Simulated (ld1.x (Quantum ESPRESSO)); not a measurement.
**Pseudopotential generation for Re: ultrasoft, PBE**

Task: generate the file, and judge it by its errors in other configurations, its logarithmic derivatives, its ghosts and its cutoff.

The numbers are computed with ld1.x (Quantum ESPRESSO) 7.5 (PBE, scalar-relativistic, spin-unpolarised reference atom).

## 1. Starting point

The settings as typed:

- element: rhenium (Re, Z = 75)
- type: ultrasoft
- frozen core: [Xe] 4f14
- valence charge: 7
- reference configuration: 5d5 6s2 6p0
- partial waves: 6s (bound): rcut 2.20, rcutus 2.55 bohr; 6s channel at 0.65 Ry: rcut 2.20, rcutus 2.55 bohr; 6p (bound, empty): rcut 2.70, rcutus 3.75 bohr; 6p channel at 0.25 Ry: rcut 2.70, rcutus 3.75 bohr; 5d (bound): rcut 1.95, rcutus 2.25 bohr; 5d channel at 3.25 Ry: rcut 1.95, rcutus 2.25 bohr
- local potential: all-electron potential smoothed inside 3.40 bohr (lloc = -1)
- core correction: a·sin(br)/r model core inside 1.95 bohr
- augmentation charge: built from norm-conserving waves at rcut, not smoothed further

The nodes and maxima of the atom's own shells, from an earlier all-electron run, set the scale for the radii.

All-electron outer shells of the reference configuration (PBE, scalar-relativistic, ld1.x):

```csv
shell,level (eV),outermost node (bohr),outermost maximum (bohr)
5p,-47.01,0.56,1.06
4f,-42.31,–,0.41
6s,-5.94,1.24,2.57
5d,-5.37,0.62,1.41
6p,-1.32,1.48,3.65
```

## 2. Generating the potential

File Re.in:

```
 &input
   title='Re', zed=75., rel=1, dft='PBE', iswitch=3,
   config='[Xe] 4f14 5d5 6s2 6p0',
   nld=3, rlderiv=4.05, eminld=-2.0, emaxld=5.0, deld=0.02
 /
 &inputp
   pseudotype=3, tm=.true., lloc=-1, rcloc=3.40,
   nlcc=.true., rcore=1.95,
   file_pseudopw='Re.UPF', file_wfcaegen='ae.wfc', file_wfcncgen='nc.wfc', file_beta='beta', file_chi='chi', file_wfcusgen='us.wfc'
 /
6
6S  1  0   2.00   0.00  2.20  2.55  0.0
6S  1  0   0.00   0.65  2.20  2.55  0.0
6P  2  1   0.00   0.00  2.70  3.75  0.0
6P  2  1   0.00   0.25  2.70  3.75  0.0
5D  3  2   5.00   0.00  1.95  2.25  0.0
5D  3  2   0.00   3.25  1.95  2.25  0.0
 &test
   configts(1)='5d5 6s2 6p0'
 /
```

Launch:

```sh
ld1.x < Re.in > Re.out
```

What the program wrote to Re.out (without the banner and most projector matrices):

```text
     Program LD1 v.7.5
     --------------------------- All-electron run ----------------------------

     Re
     scalar relativistic calculation

     atomic number is 75.00
     dft =PBE   lsd =0 sic =0 latt =0  beta=0.20 tr2=1.0E-14
     Exchange-correlation= PBE
                           (   1   4   3   4   0   0   0)
     mesh =1275 r(mesh) = 100.23444 a.u. xmin = -7.00 dx = 0.01250
     1 Ry =  13.60569312 eV, c = 137.03599908

     n l     nl                  e(Ry)          e(Ha)          e(eV)
     1 0     1S 1( 2.00)     -5267.4769     -2633.7385    -71667.6744
     2 0     2S 1( 2.00)      -913.2682      -456.6341    -12425.6473
     2 1     2P 1( 6.00)      -796.8984      -398.4492    -10842.3545
     3 0     3S 1( 2.00)      -211.4388      -105.7194     -2876.7719
     3 1     3P 1( 6.00)      -177.1313       -88.5657     -2409.9947
     4 0     4S 1( 2.00)       -44.1250       -22.0625      -600.3514
     4 1     4P 1( 6.00)       -32.8744       -16.4372      -447.2790
     3 2     3D 1(10.00)      -138.2712       -69.1356     -1881.2760
     5 0     5S 1( 2.00)        -6.2658        -3.1329       -85.2509
     5 1     5P 1( 6.00)        -3.4552        -1.7276       -47.0102
     4 2     4D 1(10.00)       -18.7666        -9.3833      -255.3319
     4 3     4F 1(14.00)        -3.1096        -1.5548       -42.3086
     5 2     5D 1( 5.00)        -0.3944        -0.1972        -5.3666
     6 0     6S 1( 2.00)        -0.4368        -0.2184        -5.9431
     6 1     6P 1( 0.00)        -0.0969        -0.0485        -1.3188

     final scf error:  7.4E-15 reached in  28 iterations

     Etot =  -33384.463864 Ry,  -16692.231932 Ha, -454218.770407 eV

     Ekin =   36900.500848 Ry,   18450.250424 Ha,  502056.890627 eV
     Encl =  -82648.425118 Ry,  -41324.212559 Ha,-1124489.109253 eV
     Eh   =   13024.213036 Ry,    6512.106518 Ha,  177203.445741 eV
     Exc  =    -660.752631 Ry,    -330.376315 Ha,   -8989.997522 eV

     normalization and overlap integrals

     s(1S/1S) =  1.000000  <r> =   0.0180  <r2> =    0.0004  r(max) =   0.0112
     s(2S/2S) =  1.000000  <r> =   0.0762  <r2> =    0.0069  r(max) =   0.0644
     s(2P/2P) =  1.000000  <r> =   0.0683  <r2> =    0.0057  r(max) =   0.0527
     s(3S/3S) =  1.000000  <r> =   0.1974  <r2> =    0.0446  r(max) =   0.1818
     s(3P/3P) =  1.000000  <r> =   0.1979  <r2> =    0.0454  r(max) =   0.1795
     s(4S/4S) =  1.000000  <r> =   0.4405  <r2> =    0.2190  r(max) =   0.4148
     s(4P/4P) =  1.000000  <r> =   0.4686  <r2> =    0.2497  r(max) =   0.4306
     s(3D/3D) =  1.000000  <r> =   0.1792  <r2> =    0.0376  r(max) =   0.1470
     s(5S/5S) =  1.000000  <r> =   1.0356  <r2> =    1.2047  r(max) =   0.9347
     s(5P/5P) =  1.000000  <r> =   1.2080  <r2> =    1.6546  r(max) =   1.0592
     s(4D/4D) =  1.000000  <r> =   0.5000  <r2> =    0.2895  r(max) =   0.4415
     s(4F/4F) =  1.000000  <r> =   0.5805  <r2> =    0.4193  r(max) =   0.4148
     s(5D/5D) =  1.000000  <r> =   1.9322  <r2> =    4.5493  r(max) =   1.4120
     s(6S/6S) =  1.000000  <r> =   3.0715  <r2> =   10.8016  r(max) =   2.5728
     s(6P/6P) =  1.000000  <r> =   4.7579  <r2> =   26.7682  r(max) =   3.6510

     ------------------------ End of All-electron run ------------------------

     --------------------- Generating US pseudopotential ---------------------

      Generating local potential from pseudized AE potential:
      Matching radius rcloc =   3.4000

      Local pseudo, rcloc= 3.430 Estimated cut-off energy=     2.12 Ry

      Computing core charge for nlcc:

       r > 1.95 : true rho core
       r < 1.95 : rho core = a sin(br)/r    a=   1.77  b=   1.41

      Integrated core pseudo-charge :   2.98

      Wfc   6S  rcut= 2.187  Using Troullier-Martins method
      Wfc-us  6S rcutus= 2.541  Estimated cut-off energy=     6.86 Ry

      Wfc   6S  rcut= 2.187  Using Troullier-Martins method
      Wfc-us  6S rcutus= 2.541  Estimated cut-off energy=     8.64 Ry

      Wfc   6P  rcut= 2.671  Using Troullier-Martins method
      Wfc-us  6P rcutus= 3.791  Estimated cut-off energy=     5.24 Ry

      Wfc   6P  rcut= 2.671  Using Troullier-Martins method
      Wfc-us  6P rcutus= 3.791  Estimated cut-off energy=     6.00 Ry

      Wfc   5D  rcut= 1.930  Using Troullier-Martins method
      Wfc-us  5D rcutus= 2.242  Estimated cut-off energy=    23.05 Ry

      Wfc   5D  rcut= 1.930  Using Troullier-Martins method
      Wfc-us  5D rcutus= 2.242  Estimated cut-off energy=    19.91 Ry

     ------------------- End of pseudopotential generation -------------------

     [... the all-electron block is printed once more ...]


     Computing logarithmic derivative in   4.06040
     Computing logarithmic derivative in   4.06040
     Computing the partial wave expansion
     R is outside the sphere for l=    0 j= 0.00
     R is outside the sphere for l=    0 j= 0.00
     R is outside the sphere for l=    1 j= 0.00
     R is outside the sphere for l=    1 j= 0.00
     R is outside the sphere for l=    2 j= 0.00
     R is outside the sphere for l=    2 j= 0.00

     ---------------------- Testing the pseudopotential ----------------------

     Re
     scalar relativistic calculation

     atomic number is 75.00   valence charge is  7.00
     dft =PBE   lsd =0 sic =0 latt =0  beta=0.20 tr2=1.0E-14
     mesh =1275 r(mesh) = 100.23444 xmin = -7.00 dx = 0.01250

     n l     nl             e AE (Ry)        e PS (Ry)    De AE-PS (Ry)
     3 2     5D   1( 5.00)       -0.39444       -0.39444        0.00000
     1 0     6S   1( 2.00)       -0.43681       -0.43681        0.00000
     2 1     6P   1( 0.00)       -0.09693       -0.09693        0.00000

     eps = 2.6E-16  iter =  3

     Etot =  -33384.463864 Ry,  -16692.231932 Ha, -454218.770407 eV
     Etotps =   -24.090775 Ry,     -12.045388 Ha,    -327.771699 eV

     Ekin =      13.161151 Ry,       6.580575 Ha,     179.066581 eV
     Encl =     -43.440772 Ry,     -21.720386 Ha,    -591.041816 eV
     Ehrt =      19.833775 Ry,       9.916887 Ha,     269.852250 eV
     Ecxc =      -7.893128 Ry,      -3.946564 Ha,    -107.391479 eV
     (Ecc =      -2.268069 Ry,      -1.134035 Ha,     -30.858652 eV)
     Epseu=      -5.751801 Ry,      -2.875900 Ha,     -78.257235 eV

     ---------------------- End of pseudopotential test ----------------------
```

Wall time 1.2 s (1 thread of Neoverse-V1, shared host). (Generation and the later configuration tests together.)

All-electron and pseudo partial waves u(r) = r·R(r), from the program's wave files:

| r (bohr) | 6s AE | 6s PS |
| --- | --- | --- |
| 0.188 | -0.0810 | 0.0439 |
| 0.375 | 0.1826 | 0.0893 |
| 0.562 | -0.0953 | 0.1381 |
| 0.750 | -0.2925 | 0.1913 |
| 0.938 | -0.2688 | 0.2491 |
| 1.125 | -0.1174 | 0.3102 |
| 1.312 | 0.0723 | 0.3733 |
| 1.500 | 0.2511 | 0.4365 |
| 1.688 | 0.3969 | 0.4965 |
| 1.875 | 0.5047 | 0.5499 |
| 2.062 | 0.5780 | 0.5938 |
| 2.250 | 0.6225 | 0.6258 |
| 2.438 | 0.6433 | 0.6435 |
| 2.625 | 0.6459 | 0.6459 |
| 2.812 | 0.6349 | 0.6349 |
| 3.000 | 0.6139 | 0.6139 |
| 3.188 | 0.5858 | 0.5858 |
| 3.375 | 0.5534 | 0.5534 |
| 3.562 | 0.5183 | 0.5183 |
| 3.750 | 0.4819 | 0.4819 |
| 3.938 | 0.4454 | 0.4454 |
| 4.125 | 0.4099 | 0.4099 |
| 4.312 | 0.3757 | 0.3757 |
| 4.500 | 0.3430 | 0.3430 |
| 4.688 | 0.3123 | 0.3123 |
| 4.875 | 0.2838 | 0.2838 |

## 3. Transferability test

File Re.test.in:

```
 &input
   title='Re', zed=75., rel=1, dft='PBE', iswitch=2,
   config='[Xe] 4f14 5d5 6s2 6p0'
 /
 &test
   file_pseudo='Re.UPF', nconf=8,
   configts(1)='5d5 6s2 6p0',
   configts(2)='5d5 6s1 6p0',
   configts(3)='5d5 6s0 6p0',
   configts(4)='5d4 6s0 6p0',
   configts(5)='5d3 6s0 6p0',
   configts(6)='5d5 6s1 6p1',
   configts(7)='5d5 6s0 6p1',
   configts(8)='5d4 6s2 6p0'
 /
```

Launch:

```sh
ld1.x < Re.test.in > Re.test.out
```

Re.test.out, the pseudopotential blocks (excerpt; [...] marks lines left out):

```text
     ---------------------- Testing the pseudopotential ----------------------

     Re
     scalar relativistic calculation

     atomic number is 75.00   valence charge is  7.00
     dft =PBE   lsd =0 sic =0 latt =0  beta=0.20 tr2=1.0E-14
     mesh =1275 r(mesh) = 100.23444 xmin = -7.00 dx = 0.01250

     n l     nl             e AE (Ry)        e PS (Ry)    De AE-PS (Ry)
     3 2     5D   1( 5.00)       -0.39444       -0.39444        0.00000
     1 0     6S   1( 2.00)       -0.43681       -0.43681        0.00000
     2 1     6P   1( 0.00)       -0.09693       -0.09693        0.00000

     eps = 2.6E-16  iter =  3

     Etot =  -33384.463864 Ry,  -16692.231932 Ha, -454218.770407 eV
     Etotps =   -24.090775 Ry,     -12.045388 Ha,    -327.771699 eV

     Ekin =      13.161151 Ry,       6.580575 Ha,     179.066581 eV
     Encl =     -43.440772 Ry,     -21.720386 Ha,    -591.041816 eV
     Ehrt =      19.833775 Ry,       9.916887 Ha,     269.852250 eV
     Ecxc =      -7.893128 Ry,      -3.946564 Ha,    -107.391479 eV
     (Ecc =      -2.268069 Ry,      -1.134035 Ha,     -30.858652 eV)
     Epseu=      -5.751801 Ry,      -2.875900 Ha,     -78.257235 eV

     ---------------------- End of pseudopotential test ----------------------

     ---------------------- Testing the pseudopotential ----------------------

     Re
     [...]
     n l     nl             e AE (Ry)        e PS (Ry)    De AE-PS (Ry)
     3 2     5D   1( 5.00)       -0.95120       -0.95538        0.00418
     1 0     6S   1( 1.00)       -0.93218       -0.93542        0.00324
     2 1     6P   1( 0.00)       -0.51217       -0.51399        0.00182

     eps = 2.0E-17  iter =  9

     Etot =  -33383.784153 Ry,  -16691.892077 Ha, -454209.522475 eV
     Etotps =   -23.409513 Ry,     -11.704756 Ha,    -318.502646 eV
     dEtot_ae =       0.679710 Ry
     dEtot_ps =       0.681263 Ry,   Delta E=      -0.001552 Ry

     [...]
     ---------------------- End of pseudopotential test ----------------------
```

6 tests gave no usable energy difference (5d5 6s0 6p0; 5d4 6s0 6p0; 5d3 6s0 6p0; 5d5 6s1 6p1; others); the test run stopped with "negative rho".

Excitation and ionisation energies from 5d5 6s2 6p0, with the error of the potential.

| valence configuration | charge | ΔE all-electron (eV) | error AE − PS (meV) |
| --- | --- | --- | --- |
| 5d5 6s1 6p0 | +1 | 9.248 | -21 |

## 4. Does it scatter like the atom?

Taken from the files of the generation run. The phase is arctan(r·u′/u) with u = r·R, unwrapped, with energies in Ry. A pole is an energy at which the radial function vanishes at the test radius. The pseudo phase is shifted by a multiple of π to meet the all-electron one at the reference energy. Levels narrower than the energy grid can be missing from the poles. Left out: s, where the overlap operator is not positive , so their phases aren't trusted. The last column is the largest difference on the grid between −1 and +1 Ry.

```tsv
channel	radius (bohr)	reference (Ry)	poles AE	poles PS	window around the reference with phases within 0.05 rad (Ry)	largest difference near zero (rad)
p	4.06	-0.10	0.63, 4.06	0.63, 3.13	below 1.8	0.000
d	4.06	-0.39	-0.34, 1.99	-0.33, 2.43, 2.72	below 0.2	0.832
```

Phases (rad) along the scan:

| E (Ry) | d AE | d PS | p AE | p PS |
| --- | --- | --- | --- | --- |
| -2.00 | 1.397 | 1.398 | 1.383 | 1.383 |
| -1.52 | 1.371 | 1.372 | 1.349 | 1.349 |
| -1.04 | 1.323 | 1.327 | 1.286 | 1.286 |
| -0.56 | 1.113 | 1.125 | 1.110 | 1.110 |
| -0.08 | -1.830 | -1.811 | -0.397 | -0.397 |
| 0.40 | -2.172 | -2.049 | -1.470 | -1.470 |
| 0.88 | -3.888 | -3.056 | -1.644 | -1.643 |
| 1.36 | -4.535 | -4.334 | -1.780 | -1.781 |
| 1.84 | -4.684 | -4.582 | -2.130 | -2.183 |
| 2.32 | -4.769 | -4.686 | -3.999 | -4.241 |
| 2.80 | -4.861 | -7.868 | -4.505 | -4.613 |
| 3.28 | -5.066 | -7.932 | -4.625 | -4.755 |
| 3.76 | -6.651 | -8.015 | -4.685 | -5.060 |
| 4.24 | -7.599 | -8.233 | -4.728 | -7.496 |
| 4.72 | -7.743 | -9.973 | -4.768 | -7.737 |

## 5. Plane-wave convergence, by spherical Bessel functions

This step uses the generator's waves and projectors in a separate script. Basis: spherical Bessel functions vanishing at 20 bohr, q² up to the cutoff; potential fixed at the reference.

Even at 400 Ry an occupied level stays 454 mRy from its reference, so no cutoffs are read; the levels have long settled, so the basis size isn't the cause: the level found isn't the valence state, or the test fails for this file. The basis also finds a d level at -0.91 Ry, below the valence levels, which may be a ghost. The overlap operator is not positive in s (lowest eigenvalue -0.039), so the test is not defined there. The ghost test is not conclusive.

## 6. Outcome

| quantity | value |
| --- | --- |
| cutoffs | not determined |
| bound ghosts | not determined |
| largest test error (AE − PS) | -21 meV, for 5d5 6s1 6p0 (6 tests unsolved) |
| largest phase difference near zero energy, channels read | 0.832 rad |
| lowest eigenvalue of the overlap (Bessel basis) | -0.039 (s) |

What this shows: The overlap operator is not positive definite in s, so a plane-wave run would break down once the basis is large enough. By total energies transferability is good where solved: the largest error is 21 meV on 9.2 eV, for 5d5 6s1 6p0. The test run broke off, so later configurations gave nothing; the verdict rests on few tests. Even at 400 Ry an occupied level stays 454 mRy from its reference, so no cutoffs are read; the levels have long settled, so the basis size isn't the cause: the level found isn't the valence state, or the test fails for this file. The basis also finds a d level at -0.91 Ry, below the valence levels, which may be a ghost. Ghosts could not be judged. Of the channels read, d scatters worst near zero energy, by up to 0.83 rad. These are tests on the free atom; a crystal test is still owed.
